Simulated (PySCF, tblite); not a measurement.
**C6H5BFO2 radical: geometry, infrared bands and EPR parameters**

What infrared bands and EPR parameters should C6H5BFO2 radical (`[O]B(O)c1cccc(F)c1`) show?

The runs use tblite 0.8.0 and PySCF 2.14.0, with density-fitted response routines of our own; the level of theory stands in each step. All values are computed, except where a source is named. Atoms are numbered from 0 throughout.

### 1 The starting structure

15 atoms, charge 0, multiplicity 2; geometry from: force field or distance geometry start.

Bonds of the start (Å): O0–B1 1.47, B1–O2 1.46, B1–C3 1.57, C3–C4 1.41, C4–C5 1.40, C5–C6 1.40, C6–C7 1.40, C7–F8 1.35, C7–C9 1.39, C9–C3 1.40, O2–H10 0.99, C4–H11 1.08, C5–H12 1.08, C6–H13 1.08, C9–H14 1.09.

### 2 Relaxing the molecule with GFN2-xTB

What the job is given:

```
{"job": {"kind": "relax", "xc": "GFN2-xTB", "basis": "xTB"}, "charge": 0, "multiplicity": 2}
O      2.661500    -1.750600     0.691100
B      2.135000    -0.413200     0.360800
O      3.074600     0.708400     0.318000
C      0.606200    -0.199800     0.065000
C     -0.282300    -1.296700     0.130100
C     -1.646500    -1.106000    -0.143600
C     -2.123500     0.170900    -0.458300
C     -1.241100     1.259600    -0.501100
F     -1.712100     2.486600    -0.808700
C      0.110200     1.069200    -0.238100
H      3.070600     1.074000     1.234300
H      0.068400    -2.293400     0.365700
H     -2.327000    -1.944900    -0.091900
H     -3.173500     0.310100    -0.660700
H      0.775200     1.933800    -0.284600
```

Launch:

```bash
OMP_NUM_THREADS=1 python probes_run.py task.json out
```

This one command runs all jobs of the session in turn.

Output:

```text
step      E/eV     max force
  0    -800.80590    5.993
  1    -801.75469    3.311
  2    -801.27432   14.291
  3    -801.99242    1.595
  4    -802.03694    0.884
  5    -802.07958    0.852
  6    -802.09407    0.737
  7    -802.10718    0.301
  8    -802.11076    0.239
  9    -802.11917    0.455
 10    -802.12618    0.517
 11    -802.13563    0.401
 12    -802.14617    0.384
 13    -802.15832    0.416
 14    -802.17365    0.558
 15    -802.20003    0.865
 16    -802.18743    2.053
 17    -802.19161    2.064
 18    -802.25367    0.358
 19    -802.28219    0.483
 20    -802.29100    1.612
 21    -802.31693    0.346
 22    -802.32591    0.214
 23    -802.33395    0.421
 24    -802.33723    0.182
 25    -802.34185    0.307
 26    -802.34519    0.303
 27    -802.34868    0.128
 28    -802.35017    0.116
 29    -802.35129    0.145
 30    -802.35232    0.181
 31    -802.35338    0.151
 32    -802.35449    0.091
 33    -802.35565    0.090
 34    -802.35688    0.103
 35    -802.35811    0.119
 36    -802.35920    0.101
 37    -802.36010    0.086
 38    -802.36081    0.076
 39    -802.36137    0.053
 40    -802.36195    0.050
 41    -802.36259    0.050
 42    -802.36315    0.058
 43    -802.36360    0.075
 44    -802.36400    0.074
 45    -802.36436    0.055
 46    -802.36465    0.045
 47    -802.36486    0.044
 48    -802.36510    0.070
 49    -802.36540    0.077
 50    -802.36564    0.052
 51    -802.36578    0.028
 52    -802.36587    0.024
 53    -802.36597    0.028
 54    -802.36609    0.036
 55    -802.36622    0.039
 56    -802.36631    0.033
 57    -802.36640    0.035
 58    -802.36650    0.032
 59    -802.36660    0.036
 60    -802.36670    0.031
 61    -802.36679    0.032
 62    -802.36689    0.044
 63    -802.36699    0.033
 64    -802.36708    0.022
 65    -802.36715    0.018
 66    -802.36719    0.018
 67    -802.36724    0.023
 68    -802.36728    0.017
 69    -802.36731    0.015
 70    -802.36735    0.018
 71    -802.36739    0.026
 72    -802.36744    0.029
 73    -802.36748    0.023
 74    -802.36752    0.018
 75    -802.36757    0.022
 76    -802.36765    0.027
 77    -802.36775    0.027
 78    -802.36787    0.031
 79    -802.36799    0.028
 80    -802.36814    0.030
 81    -802.36830    0.052
 82    -802.36850    0.043
 83    -802.36872    0.057
 84    -802.36901    0.045
 85    -802.36940    0.068
 86    -802.36994    0.075
 87    -802.37030    0.134
 88    -802.37075    0.086
 89    -802.37121    0.062
 90    -802.37193    0.139
 91    -802.37258    0.125
 92    -802.37319    0.292
 93    -802.37429    0.062
 94    -802.37495    0.051
 95    -802.37549    0.150
 96    -802.37603    0.062
 97    -802.37676    0.055
 98    -802.37820    0.259
 99    -802.37879    0.086
100    -802.37932    0.087
101    -802.37952    0.190
102    -802.37993    0.098
103    -802.38022    0.065
104    -802.38057    0.039
105    -802.38082    0.051
106    -802.38107    0.041
107    -802.38132    0.053
108    -802.38152    0.055
109    -802.38170    0.072
110    -802.38195    0.073
111    -802.38225    0.093
112    -802.38258    0.053
113    -802.38279    0.143
114    -802.38303    0.026
115    -802.38316    0.026
116    -802.38334    0.053
117    -802.38344    0.049
118    -802.38368    0.055
119    -802.38400    0.045
120    -802.38442    0.095
121    -802.38480    0.052
122    -802.38491    0.216
123    -802.38538    0.056
124    -802.38559    0.033
125    -802.38604    0.121
126    -802.38636    0.046
127    -802.38691    0.071
128    -802.38723    0.043
129    -802.38726    0.129
130    -802.38744    0.046
131    -802.38753    0.026
132    -802.38764    0.059
133    -802.38778    0.097
134    -802.38798    0.079
135    -802.38830    0.051
136    -802.38848    0.019
137    -802.38828    0.173
138    -802.38860    0.018
139    -802.38866    0.016
140    -802.38876    0.071
141    -802.38882    0.041
142    -802.38890    0.024
143    -802.38894    0.015
144    -802.38898    0.019
145    -802.38900    0.011
146    -802.38902    0.024
147    -802.38904    0.013
148    -802.38906    0.011
149    -802.38907    0.009
```

Relaxation path: (not every step is listed) (the energy doesn't fall at every step)

```
step  energy from step 0 (eV)  largest force (eV/Å)
   0                   0.0000                5.9928
   1                  -0.9488                3.3108
   2                  -0.4684               14.2905
   3                  -1.1865                1.5951
   4                  -1.2310                0.8838
   5                  -1.2737                0.8519
   6                  -1.2882                0.7375
   7                  -1.3013                0.3005
   8                  -1.3049                0.2393
  21                  -1.5110                0.3455
  34                  -1.5510                0.1033
  47                  -1.5590                0.0441
  60                  -1.5608                0.0312
  73                  -1.5616                0.0230
  86                  -1.5640                0.0751
  99                  -1.5729                0.0862
 112                  -1.5767                0.0530
 125                  -1.5801                0.1207
 138                  -1.5827                0.0185
 144                  -1.5831                0.0187
 145                  -1.5831                0.0107
 146                  -1.5831                0.0239
 147                  -1.5831                0.0134
 148                  -1.5832                0.0108
 149                  -1.5832                0.0087
```

Distances of close pairs at the start and the end, largest changes first:

```
  bond  before (Å)  after (Å)  change (Å)
 O0–B1       1.475      1.254      -0.221
 B1–C3       1.572      1.703      +0.131
 B1–O2       1.464      1.356      -0.108
 C3–C4       1.413      1.377      -0.036
O2–H10       0.987      0.957      -0.029
 C3–C9       1.396      1.375      -0.021
 C6–C7       1.402      1.383      -0.019
 C5–C6       1.399      1.383      -0.016
```

The next job starts from the end point, and lists it.

### 3 Vibrational analysis with GFN2-xTB

What the job is given:

```
{"job": {"kind": "ir", "xc": "GFN2-xTB", "basis": "xTB"}, "charge": 0, "multiplicity": 2}
O      2.811927    -0.762030    -0.684005
B      2.236604    -0.244177     0.302760
O      2.493633     0.247695     1.539470
C      0.569879    -0.118083    -0.023000
C     -0.253874    -1.171860     0.302790
C     -1.622291    -1.026261     0.110822
C     -2.139823     0.142191    -0.417682
C     -1.271715     1.166553    -0.749459
F     -1.762101     2.307094    -1.266224
C      0.099852     1.051909    -0.570662
H      3.417352     0.209402     1.787823
H      0.148090    -2.086871     0.705900
H     -2.283712    -1.838126     0.372624
H     -3.198428     0.265331    -0.584666
H      0.750192     1.865223    -0.848402
```

Output:

```text
mode    cm-1     km/mol
  1      17.5      2.49
  2      88.4      3.30
  3     127.0      1.03
  4     218.2      2.19
  5     225.9      5.48
  6     257.9     14.18
  7     380.2     15.16
  8     409.4      0.32
  9     428.6     99.38
 10     467.3     73.85
 11     480.7     21.01
 12     533.7      6.77
 13     539.7    120.87
 14     629.3      3.24
 15     634.4      8.90
 16     777.0     54.45
 17     823.5     47.08
 18     852.5      5.23
 19     880.1      2.20
 20     910.3      0.70
 21     925.9    208.58
 22     977.1     15.52
 23    1032.1     85.82
 24    1074.7      4.70
 25    1100.1      0.79
 26    1160.4      5.87
 27    1197.7     33.16
 28    1237.5     52.51
 29    1299.1      6.76
 30    1408.0      1.77
 31    1438.7    126.66
 32    1541.9     89.16
 33    1587.7     58.16
 34    1631.6    330.44
 35    3088.1      5.95
 36    3107.3      3.53
 37    3111.4      4.34
 38    3113.4      0.08
 39    3617.8     37.41
```

The strongest bands and the atoms that carry them (share of the mass-weighted mode):

```
cm⁻¹  km/mol                               atoms
 429    99.4                            H10 80 %
 467    73.8          B1 45 %, H10 14 %, O0 14 %
 540   120.9                             B1 74 %
 926   208.6          O2 46 %, H10 34 %, O0 15 %
1032    85.8          H10 42 %, B1 32 %, O2 14 %
1439   126.7  C7 25 %, C3 14 %, C6 11 %, C4 10 %
1542    89.2  C7 27 %, C5 25 %, C4 16 %, C9 15 %
1632   330.4                    B1 62 %, O0 29 %
```

### 4 g tensor and hyperfine couplings: B3LYP/pcH-1

Same as in step 3 but for these lines:

```diff
@@ -1,2 +1,2 @@
-{"job": {"kind": "ir", "xc": "GFN2-xTB", "basis": "xTB"}, "charge": 0, "multiplicity": 2}
+{"job": {"kind": "epr", "basis": "pcH-1"}, "charge": 0, "multiplicity": 2}
 O      2.811927    -0.762030    -0.684005
```

Method: UKS B3LYP, pcH-1 on B C F H O, non-relativistic, mean-field spin-orbit, GIAO.

Output:

```text
UKS, coarse grid
  cycle   1  E = -506.43536460  |g| = 9.21e-01
  cycle   2  E = -495.41053606  |g| = 2.82e+00
  cycle   3  E = -506.42074078  |g| = 8.39e-01
  cycle   4  E = -506.76508416  |g| = 2.40e-01
  cycle   5  E = -506.81575992  |g| = 2.37e-01
  cycle   6  E = -506.82153833  |g| = 2.21e-01
  cycle   7  E = -506.83272051  |g| = 1.68e-01
  cycle   8  E = -506.84284595  |g| = 1.05e-01
  cycle   9  E = -506.84948586  |g| = 1.64e-02
  cycle  10  E = -506.84964238  |g| = 9.50e-03
  cycle  11  E = -506.84969193  |g| = 4.17e-03
  cycle  12  E = -506.84970248  |g| = 1.65e-03
  cycle  13  E = -506.84970412  |g| = 1.50e-03
  cycle  14  E = -506.84970630  |g| = 5.95e-04
UKS, final grid
  cycle   1  E = -506.84974173  |g| = 1.18e-03
  cycle   2  E = -506.84973900  |g| = 2.88e-03
  cycle   3  E = -506.84974238  |g| = 1.42e-04
  cycle   4  E = -506.84974239  |g| = 7.54e-05
  cycle   5  E = -506.84974240  |g| = 6.09e-05
  cycle   6  E = -506.84974241  |g| = 1.81e-05
E = -506.84974241 Eh   <S^2> = 0.7558 (exact 0.7500)
g shifts (ppm)      1          2          3
  rmc          -280       -280       -280
  gc              2         49         64
  oz_so          72       5044       6129
  total        -205       4814       5913
hyperfine (MHz)  atom isotope    a_iso     a_fc   dipolar eigenvalues
    0   17O     -42.45     -42.45   -199.99     96.14    103.85
    1   11B     -37.36     -37.36    -11.03     -2.65     13.68
    2   17O     -21.82     -21.82    -12.62      5.68      6.93
    3   13C     126.90     126.90    -26.28    -25.69     51.97
    4   13C       3.26       3.26     -5.10     -3.80      8.90
    5   13C      10.47      10.47     -3.98     -0.74      4.71
    6   13C       2.47       2.47     -4.05     -3.09      7.14
    7   13C      13.76      13.76     -3.75     -0.58      4.33
    8   19F       4.28       4.28    -14.01     -5.92     19.93
    9   13C       4.48       4.48     -4.24     -2.96      7.20
   10    1H       3.10       3.10     -5.19     -0.25      5.45
   11    1H       9.80       9.80     -4.20     -1.14      5.33
   12    1H       8.65       8.65     -1.65     -0.21      1.86
   13    1H      -1.79      -1.79     -2.28     -0.78      3.06
   14    1H      13.83      13.83     -4.08     -1.24      5.32
```

It took 1.8 min on 1 thread of Arm Neoverse V1, shared host; peak memory 0.98 GiB.

Principal g values 2.00211, 2.00713, 2.00823; g(iso) = 2.00583, against 2.00232 for a free electron.

Hyperfine couplings, nucleus by nucleus at this fixed geometry (no averaging over rotations):

```
nuclei  isotope  a(iso) (MHz)  a(iso) (G, at g = 2.0023)  largest dipolar term (MHz)
    C3      13C         126.9                       45.3                        52.0
    O0      17O         -42.5                      -15.1                      -200.0
    B1      11B         -37.4                      -13.3                        13.7
    O2      17O         -21.8                       -7.8                       -12.6
   H14       1H          13.8                        4.9                         5.3
    C7      13C          13.8                        4.9                         4.3
    C5      13C          10.5                        3.7                         4.7
   H11       1H           9.8                        3.5                         5.3
   H12       1H           8.6                        3.1                         1.9
    C9      13C           4.5                        1.6                         7.2
    F8      19F           4.3                        1.5                        19.9
    C4      13C           3.3                        1.2                         8.9
   H10       1H           3.1                        1.1                         5.4
    C6      13C           2.5                        0.9                         7.1
```

Mulliken spin populations:

O0 0.66; B1 -0.05; O2 0.02; C3 0.26; C4 0.03; C5 -0.01; C6 0.05; C7 0.00; F8 0.00; C9 0.02; H10 0.00; H11 0.00; H12 0.00; H13 0.00; H14 0.00

In first order the couplings over 0.8 MHz of 11B, 1H, 19F give 256 distinct lines over 54.8 G.

The fields below are evaluated on a grid from the run's orbitals.

ELF in a plane through or near 11 of the atoms.

Ten even steps from ' ' (0.00) to '@' (1.00):
```
                                                        
                                                        
                                                        
                      ::##**..  ::++++--..              
                      %%@@@@++  ==%%%%##==              
                      %%@@@@%%..::##==%%##::            
                      ++@@@@##++--######**..            
              ......    ++..@@%%..--==..                
              ::--::----####::##--==%%--::**++..        
            ..--::--**@@..==++..--##::++@@@@@@**        
            ..--....##@@::--++  --**..==@@@@@@**        
              ::::::--==####--**==##%%==++##**..        
                ....    ++..**%%::..++::                
                      **@@@@**++**@@@@%%::              
                    ::@@@@@@##..**@@@@@@##              
                    ..@@@@@@++  --@@@@@@##              
                      ==%%##..    ++%%##..              
                                                        
                                                        
                                                        
```
The map spans 12.7 Å across and 9.8 Å up, centred on the molecule. Atoms in the plane (x, y in Å): B1 (-2.3, 0.0), C3 (-0.6, 0.0), C4 (0.1, -1.2), C5 (1.5, -1.2), C6 (2.2, -0.1), C7 (1.5, 1.1), F8 (2.2, 2.3), C9 (0.1, 1.2), H11 (-0.5, -2.2), H12 (2.0, -2.2), H14 (-0.4, 2.1).

log10 of the density (e/Å³) in the same plane.

Ten even steps from '0' (-4.0) to '9' (1.5):
```
0000000000000000000000000000
0000000000000000001000000000
0000000000011111233320000000
0000000000123333455542000000
0000000001245544577753100000
0000001122356765689864200000
0000012333357776678764200000
0000233455456797887653310000
0001234566567777777654421000
0002345678778776677776432000
0002345678678776678776532000
0001234566567777777665421000
0000123444456897887643320000
0000012233457776777642100000
0000001112357765677542100000
0000000001345544455432000000
0000000001233333344321000000
0000000000011111111110000000
0000000000000000000000000000
0000000000000000000000000000
```
The map spans 12.7 Å across and 9.8 Å up, centred on the molecule. Atoms in the plane (x, y in Å): B1 (-2.3, 0.0), C3 (-0.6, 0.0), C4 (0.1, -1.2), C5 (1.5, -1.2), C6 (2.2, -0.1), C7 (1.5, 1.1), F8 (2.2, 2.3), C9 (0.1, 1.2), H11 (-0.5, -2.2), H12 (2.0, -2.2), H14 (-0.4, 2.1).

On the surface of density 0.002 e/bohr³ the electrostatic potential runs from -1.40 V near O0 to 2.49 V near H10.

The spin density lies nearest to O0 57 %; C3 20 %.

### 5 What came out

| quantity | value |
| --- | --- |
| strongest single infrared mode (GFN2-xTB) | 1632 cm⁻¹, 330 km/mol |
| zero-point energy (GFN2-xTB) | 61.9 kcal/mol |
| g(iso) (B3LYP) | 2.00583 |
| ⟨S²⟩ | 0.756 (exact 0.75) |
| largest a(iso) | 13C on C3, 126.9 MHz |
| potential on the surface of density 0.002 e/bohr³, 1st and 99th percentile | -1.40 V and 2.49 V |

What this shows: Relaxing lowered the energy by 1.583 eV in 149 steps; the close pair that moved most is O0–B1, from 1.475 to 1.254 Å. All 39 modes are real, so the xTB geometry is a minimum. The strongest single mode, at 1632 cm⁻¹, moves mainly B1. Unscaled tight-binding wavenumbers are off by several per cent, some by more. Its intensities can rank the bands wrongly. The largest share of the spin, 0.66 e, sits on O0. The isotropic g lies 3.5 ppt above the free-electron value. The conformer search found further structures of the same energy, which may be mirror or relabelled copies of this one.
